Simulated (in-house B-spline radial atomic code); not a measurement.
# Excited states and polarisability of Fr⁶⁹⁺ by several methods

Aim: excitation energies, oscillator strengths, polarisability and C6 of Fr⁶⁹⁺ by linear response on several mean fields, with the cost of each.

The numbers are computed with in-house B-spline radial atomic code version 1 (linear response of a closed shell, each method with its own adiabatic kernel; non-relativistic; B-spline basis; no spin-orbit coupling, no double excitations; only terms of natural parity, (−1)^L, with L up to 3 are computed), except any that are marked as measured or tabulated.

## Step 1: Starting point

```
element       : francium (Z = 87)
charge        : +69
configuration : [Ne] 3s2 3p6
runs          : TDHF; PBE; RPBE; PBE0; B97-1; LC-ωPBE
```

Outer shells as boxes (Hund's rule):

Fr⁶⁹⁺
```
[Ne] core
3s [↑↓]
3p [↑↓][↑↓][↑↓]
```

Rows of excitations, here in order of energy, give L, multiplicity, 0 for full response or 1 for Tamm-Dancoff, hole, particle, weight of that channel, energy (hartree) and multipole strength; threshold is minus the highest occupied level of the method. polarisability lists the dipole (1), quadrupole (2) and octupole (3) values; f_sum adds the dipole strengths of the shells that respond, at most the outer three principal shells; real and imaginary give α at real and imaginary frequencies.

## Step 2: TDHF

Settings, as recorded:

```ini
Z = 87
electrons = 18.0
configuration = [Ne] 3s2 3p6
hamiltonian = nr
method = hf
box_radius = 2.03
intervals = 49
```

The run is started by

```console
$ python run_td.py task.json out
```

The settings of every run stand in task.json; they run in order.

From the run's result record (rounded, not every field):

```text
{
  "status": "converged",
  "c6 [hartree bohr^6]": 0.0001153253,
  "f_sum": 17.9698,
  "imaginary [hartree, bohr^3]": {
    "u": [0.0, 17.6, 41.0, 70.3, 117.0, 176.0, 264.0, 410.0, 586.0, 878.0, 1460.0, 2930.0],
    "alpha": [0.00306141, 0.00128172, 0.000518239, 0.000323111, 0.000216473, 0.000148994, 9.50653e-05, 5.37775e-05, 3.20301e-05, 1.68223e-05, 6.95418e-06, 1.90468e-06]
  },
  "real [hartree, bohr^3]": {"omega": [1.33, 3.33, 5.33, 7.33, 9.32, 10.7, 12.0], "alpha": [0.00308957, 0.00324782, 0.00359447, 0.00427588, 0.00574309, 0.00814797, 0.0151115]},
  "excitations": [
    [1, 3, 0, "3p", "3d", 1.0, 9.90072, 0.0],
    [1, 3, 1, "3p", "3d", 1.0, 9.92704, 0.0],
    [3, 3, 0, "3p", "3d", 1.0, 10.2492, 0.0],
    [3, 3, 1, "3p", "3d", 1.0, 10.321, 0.0],
    [3, 1, 0, "3p", "3d", 1.0, 11.0363, 0.00018774],
    [3, 1, 1, "3p", "3d", 1.0, 11.047, 0.00018108],
    [1, 1, 0, "3p", "3d", 1.0, 13.3189, 0.49564],
    [1, 1, 1, "3p", "3d", 1.0, 13.6845, 0.64639],
    [2, 3, 0, "3s", "3d", 1.0, 18.7381, 0.0],
    [2, 3, 1, "3s", "3d", 1.0, 18.7441, 0.0],
    [2, 1, 0, "3s", "3d", 1.0, 19.5439, 0.0090494],
    [2, 1, 1, "3s", "3d", 1.0, 19.5524, 0.0093963],
    [1, 3, 0, "3p", "4s", 0.995, 136.797, 0.0],
    [1, 3, 1, "3p", "4s", 0.995, 136.799, 0.0],
    [1, 1, 0, "3p", "4s", 0.998, 137.073, 0.30908],
    [1, 1, 1, "3p", "4s", 0.998, 137.076, 0.30224],
    [0, 3, 0, "3p", "4p", 0.966, 139.338, 0.0],
    [0, 3, 1, "3p", "4p", 0.966, 139.341, 0.0],
    [2, 3, 0, "3p", "4p", 0.997, 139.949, 0.0],
    [2, 3, 1, "3p", "4p", 0.997, 139.95, 0.0],
    "... 76 more rows left out ..."
  ],
  "polarisability [au]": {"1": 0.00306141, "2": 4.372943e-05, "3": 2.524948e-06},
  "threshold [hartree]": 305.4149,
  "highest [hartree]": ["3p", -305.4149],
  "lowest_empty [hartree]": -288.9732,
  "responding_from_n": 1,
  "orbital_gaps [hartree]": {"3p-4s": 140.3424, "3p-4p": 143.6218, "3p-3d": 16.44177, "3p-4f": 153.3227}
}
```

It took 0.6 s on 1 thread of Arm Neoverse N1, shared host; peak memory 0.12 GiB.

The first dipole-allowed state is 3p→3d ¹P, 362.43 eV (f = 0.496). Without spin-orbit coupling the levels of so heavy an atom are a model. α = 0.003061 bohr³.

The states in eV; those that feel the box are left out:

| state | weight | full (eV) | Tamm-Dancoff (eV) | f |
| --- | --- | --- | --- | --- |
| 3p→3d ³P | 1.00 | 269.41 | 270.13 | - |
| 3p→3d ³F | 1.00 | 278.89 | 280.85 | - |
| 3p→3d ¹F | 1.00 | 300.31 | 300.60 | - |
| 3p→3d ¹P | 1.00 | 362.43 | 372.38 | 0.496 |
| 3s→3d ³D | 1.00 | 509.89 | 510.05 | - |
| 3s→3d ¹D | 1.00 | 531.82 | 532.05 | - |
| 3p→4s ³P | 0.99 | 3722.4 | 3722.5 | - |
| 3p→4s ¹P | 1.00 | 3730.0 | 3730.0 | 0.309 |
| 3p→4p ³S | 0.97 | 3791.6 | 3791.7 | - |
| 3p→4p ³D | 1.00 | 3808.2 | 3808.2 | - |
| 3p→4p ¹D | 1.00 | 3813.6 | 3813.6 | - |
| 3p→4p ¹S | 1.00 | 3848.9 | 3849.4 | - |
| 3p→4d ³P | 0.96 | 3928.4 | 3928.4 | - |
| 3p→4d ³F | 1.00 | 3937.0 | 3937.0 | - |

## Step 3: PBE

Changes to the settings of step 2:

```diff
@@ -4,3 +4,3 @@
 hamiltonian = nr
-method = hf
+method = pbe,pbe
 box_radius = 2.03
```

Results of the run:

```text
{
  "status": "converged",
  "c6 [hartree bohr^6]": 0.0001147597,
  "f_sum": 17.9698,
  "excitations": [
    [1, 3, 0, "3p", "3d", 1.0, 10.0854, 0.0],
    [1, 3, 1, "3p", "3d", 1.0, 10.1101, 0.0],
    [3, 3, 0, "3p", "3d", 1.0, 10.2143, 0.0],
    [3, 3, 1, "3p", "3d", 1.0, 10.2333, 0.0],
    [3, 1, 0, "3p", "3d", 1.0, 10.9638, 0.00017221],
    [3, 1, 1, "3p", "3d", 1.0, 10.9657, 0.00017617],
    [1, 1, 0, "3p", "3d", 1.0, 13.4902, 0.50302],
    [1, 1, 1, "3p", "3d", 1.0, 13.85, 0.65338],
    [2, 3, 0, "3s", "3d", 1.0, 17.3315, 0.0],
    [2, 3, 1, "3s", "3d", 1.0, 17.3368, 0.0],
    [2, 1, 0, "3s", "3d", 1.0, 18.1157, 0.0081651],
    [2, 1, 1, "3s", "3d", 1.0, 18.1247, 0.0085111],
    "... 84 more rows left out ..."
  ],
  "polarisability [au]": {"1": 0.00303209, "2": 4.51088e-05, "3": 2.423433e-06},
  "threshold [hartree]": 302.8676,
  "highest [hartree]": ["3p", -302.8676],
  "lowest_empty [hartree]": -292.0659,
  "orbital_gaps [hartree]": {"3p-4s": 136.2776, "3p-4p": 139.373, "3p-3d": 10.8017, "3p-4f": 148.3021}
}
```

Wall time 0.5 s (1 thread of Arm Neoverse N1, shared host); peak memory 0.12 GiB.

The first dipole-allowed state is 3p→3d ¹P, 367.09 eV (f = 0.503). Without spin-orbit coupling the levels of so heavy an atom are a model. α = 0.003032 bohr³.

## Step 4: RPBE

Changes to the settings of step 3:

```diff
@@ -4,3 +4,3 @@
 hamiltonian = nr
-method = pbe,pbe
+method = rpbe,pbe
 box_radius = 2.03
```

Results of the run:

```text
{
  "status": "converged",
  "c6 [hartree bohr^6]": 0.0001149609,
  "f_sum": 17.9698,
  "excitations": [
    [1, 3, 0, "3p", "3d", 1.0, 10.0909, 0.0],
    [1, 3, 1, "3p", "3d", 1.0, 10.1171, 0.0],
    [3, 3, 0, "3p", "3d", 1.0, 10.2196, 0.0],
    [3, 3, 1, "3p", "3d", 1.0, 10.24, 0.0],
    [3, 1, 0, "3p", "3d", 1.0, 10.9713, 0.00017278],
    [3, 1, 1, "3p", "3d", 1.0, 10.9728, 0.00017638],
    [1, 1, 0, "3p", "3d", 1.0, 13.5027, 0.50428],
    [1, 1, 1, "3p", "3d", 1.0, 13.8578, 0.65379],
    [2, 3, 0, "3s", "3d", 1.0, 17.3692, 0.0],
    [2, 3, 1, "3s", "3d", 1.0, 17.3747, 0.0],
    [2, 1, 0, "3s", "3d", 1.0, 18.1545, 0.00819],
    [2, 1, 1, "3s", "3d", 1.0, 18.1632, 0.0085319],
    "... 84 more rows left out ..."
  ],
  "polarisability [au]": {"1": 0.003033794, "2": 4.507501e-05, "3": 2.426202e-06},
  "threshold [hartree]": 302.8767,
  "highest [hartree]": ["3p", -302.8767],
  "lowest_empty [hartree]": -292.0467,
  "orbital_gaps [hartree]": {"3p-4s": 136.2254, "3p-4p": 139.3393, "3p-3d": 10.83003, "3p-4f": 148.2975}
}
```

It took 0.5 s on 1 thread of Arm Neoverse N1, shared host; peak memory 0.12 GiB.

Lowest ¹P state: 3p→3d ¹P at 367.43 eV, oscillator strength 0.504. Without spin-orbit coupling the levels of so heavy an atom are a model. α = 0.003034 bohr³.

## Step 5: PBE0

Changes to the settings of step 4:

```diff
@@ -4,3 +4,3 @@
 hamiltonian = nr
-method = rpbe,pbe
+method = pbe0
 box_radius = 2.03
```

Results of the run:

```text
{
  "status": "converged",
  "c6 [hartree bohr^6]": 0.0001149024,
  "f_sum": 17.9698,
  "excitations": [
    [1, 3, 0, "3p", "3d", 1.0, 10.0462, 0.0],
    [1, 3, 1, "3p", "3d", 1.0, 10.0709, 0.0],
    [3, 3, 0, "3p", "3d", 1.0, 10.2329, 0.0],
    [3, 3, 1, "3p", "3d", 1.0, 10.2613, 0.0],
    [3, 1, 0, "3p", "3d", 1.0, 10.9948, 0.00017608],
    [3, 1, 1, "3p", "3d", 1.0, 10.9954, 0.00017754],
    [1, 1, 0, "3p", "3d", 1.0, 13.45, 0.50133],
    [1, 1, 1, "3p", "3d", 1.0, 13.8109, 0.65175],
    [2, 3, 0, "3s", "3d", 1.0, 17.691, 0.0],
    [2, 3, 1, "3s", "3d", 1.0, 17.6963, 0.0],
    [2, 1, 0, "3s", "3d", 1.0, 18.4799, 0.0083858],
    [2, 1, 1, "3s", "3d", 1.0, 18.4886, 0.0087324],
    "... 84 more rows left out ..."
  ],
  "polarisability [au]": {"1": 0.003039114, "2": 4.473417e-05, "3": 2.445421e-06},
  "threshold [hartree]": 303.5246,
  "highest [hartree]": ["3p", -303.5246],
  "lowest_empty [hartree]": -291.3075,
  "orbital_gaps [hartree]": {"3p-4s": 137.3114, "3p-4p": 140.4537, "3p-3d": 12.21709, "3p-4f": 149.5688}
}
```

It took 0.7 s on 1 thread of Arm Neoverse N1, shared host; peak memory 0.12 GiB.

Lowest ¹P state: 3p→3d ¹P at 365.99 eV, oscillator strength 0.501. Without spin-orbit coupling the levels of so heavy an atom are a model. α = 0.003039 bohr³.

## Step 6: B97-1

Changes to the settings of step 5:

```diff
@@ -4,3 +4,3 @@
 hamiltonian = nr
-method = pbe0
+method = b97_1
 box_radius = 2.03
```

Results of the run:

```text
{
  "status": "converged",
  "c6 [hartree bohr^6]": 0.0001150283,
  "f_sum": 17.9698,
  "excitations": [
    [1, 3, 0, "3p", "3d", 1.0, 10.0436, 0.0],
    [1, 3, 1, "3p", "3d", 1.0, 10.0689, 0.0],
    [3, 3, 0, "3p", "3d", 1.0, 10.2345, 0.0],
    [3, 3, 1, "3p", "3d", 1.0, 10.2608, 0.0],
    [3, 1, 0, "3p", "3d", 1.0, 10.9653, 0.00017542],
    [3, 1, 1, "3p", "3d", 1.0, 10.966, 0.00017688],
    [1, 1, 0, "3p", "3d", 1.0, 13.4444, 0.50137],
    [1, 1, 1, "3p", "3d", 1.0, 13.8026, 0.65118],
    "... 88 more rows left out ..."
  ],
  "polarisability [au]": {"1": 0.003041661, "2": 4.477885e-05, "3": 2.447776e-06},
  "threshold [hartree]": 303.4258,
  "highest [hartree]": ["3p", -303.4258],
  "lowest_empty [hartree]": -291.4364,
  "orbital_gaps [hartree]": {"3p-4s": 137.1544, "3p-4p": 140.2959, "3p-3d": 11.98946, "3p-4f": 149.3828}
}
```

Wall time 0.7 s (1 thread of Arm Neoverse N1, shared host); peak memory 0.12 GiB.

The first dipole-allowed state is 3p→3d ¹P, 365.84 eV (f = 0.501). Without spin-orbit coupling the levels of so heavy an atom are a model. α = 0.003042 bohr³.

## Step 7: LC-ωPBE

Changes to the settings of step 6:

```diff
@@ -4,3 +4,3 @@
 hamiltonian = nr
-method = b97_1
+method = lc_wpbe
 box_radius = 2.03
```

Results of the run:

```text
{
  "status": "converged",
  "c6 [hartree bohr^6]": 0.0001146075,
  "f_sum": 17.9698,
  "excitations": [
    [1, 3, 0, "3p", "3d", 1.0, 10.1115, 0.0],
    [1, 3, 1, "3p", "3d", 1.0, 10.1353, 0.0],
    [3, 3, 0, "3p", "3d", 1.0, 10.2385, 0.0],
    [3, 3, 1, "3p", "3d", 1.0, 10.2569, 0.0],
    [3, 1, 0, "3p", "3d", 1.0, 10.9873, 0.00017257],
    [3, 1, 1, "3p", "3d", 1.0, 10.9893, 0.00017667],
    [1, 1, 0, "3p", "3d", 1.0, 13.5134, 0.50385],
    [1, 1, 1, "3p", "3d", 1.0, 13.8752, 0.65478],
    "... 88 more rows left out ..."
  ],
  "polarisability [au]": {"1": 0.003027121, "2": 4.508303e-05, "3": 2.420628e-06},
  "threshold [hartree]": 303.0767,
  "highest [hartree]": ["3p", -303.0767],
  "lowest_empty [hartree]": -291.8111,
  "orbital_gaps [hartree]": {"3p-4s": 136.7037, "3p-4p": 139.8076, "3p-3d": 11.26562, "3p-4f": 148.7366}
}
```

Run time: 0.7 s. Hardware: 1 thread of Arm Neoverse N1, shared host; peak memory 0.12 GiB.

Lowest ¹P state: 3p→3d ¹P at 367.72 eV, oscillator strength 0.504. Without spin-orbit coupling the levels of so heavy an atom are a model. α = 0.003027 bohr³.

## Step 8: Results

```tsv
run	threshold (eV)	3p→3d ¹P (eV)	3p→3d ³P, Tamm-Dancoff (eV)	α (bohr³)	C6 (hartree bohr⁶)	time
TDHF	8310.8	362.43	270.13	0.003061	0.0001153	0.6 s
PBE	8241.4	367.09	275.11	0.003032	0.0001148	0.5 s
RPBE	8241.7	367.43	275.30	0.003034	0.0001150	0.5 s
PBE0	8259.3	365.99	274.04	0.003039	0.0001149	0.7 s
B97-1	8256.6	365.84	273.99	0.003042	0.0001150	0.7 s
LC-ωPBE	8247.1	367.72	275.79	0.003027	0.0001146	0.7 s
```

**Reading.** α runs from 0.00303 (LC-ωPBE) to 0.00306 bohr³ (TDHF). The semilocal functionals put the threshold at 8241.4 to 8241.7 eV, under Hartree-Fock's 8310.8 eV, through self-interaction. Relativity is absent, so for an element this heavy the values are those of a model, not of the real ion. Spin-orbit coupling is so strong here that each real term splits widely.
